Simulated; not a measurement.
# Sr2NCl: the cost of one run

Method: DFT PBEsol, frozen-core PAW, scalar-relativistic unless said.

1 further run of the same task is left out (set aside as unsound or not needed).

**1. Starting point**

Symmetry: R-3m, No. 166, trigonal system. The conventional cell has a = 3.889 Å, b = 3.889 Å, c = 20.898 Å, α = 90.00°, β = 90.00°, γ = 120.00°. Sr (site symmetry 3m) has 3 N at 2.61 Å and 3 Cl at 3.10 Å as nearest neighbours. N (site symmetry -3m) is surrounded by 6 Sr at 2.61 Å. Cl (site symmetry -3m) has 6 Sr at 3.10 Å as nearest neighbours.

Structure file:

```
Sr N Cl
1.0
     1.94430    1.12254    6.96590
    -1.94430    1.12254    6.96590
     0.00000   -2.24508    6.96590
Sr N Cl
2 1 1
Direct
  0.23080 0.23080 0.23080
  0.76920 0.76920 0.76920
  0.50000 0.50000 0.50000
  0.00000 0.00000 0.00000
```

Cartesian axes are those of the input's lattice vectors. The structure goes back to a database entry.

**2. Cell and atoms relaxed, PAW**

Input file input.yaml:

```yaml
crystal:
  lattice:
    - [1.94430000001, 1.12254212839, 6.9659]
    - [-1.94430000001, 1.12254212839, 6.9659]
    - [0.0, -2.24508425678, 6.9659]
  atoms:
    - { symbol: Sr, position: [0.2308, 0.2308, 0.2308] }
    - { symbol: Sr, position: [0.7692, 0.7692, 0.7692] }
    - { symbol: "N", position: [0.5, 0.5, 0.5] }
    - { symbol: Cl, position: [0.0, 0.0, 0.0] }
kpoints:
  mp_grid: { grid: [10, 10, 10] }
scf:
  occupations: { method: fermi_dirac, width: 0.1 }
hamiltonian:
  xc: pbesol
  pseudopotentials: { kind: paw }
relax:
  f_tol: 0.002
  max_steps: 80
  cell: {}
output:
  forces: true
  stress: true
  write_density: true
  write_potential: true
  elf: true
  volumetric_format: npy
```

Launch:

```sh
$ dft run input.yaml --threads 1 --pin off --max-ram 3072MiB --backend cpu --events-out ev --progress --plain --runs-dir out
```

What time and memory should one allow on 1 thread of Arm Neoverse V1, shared host?

About 72 s, with a peak of 0.47 GiB.
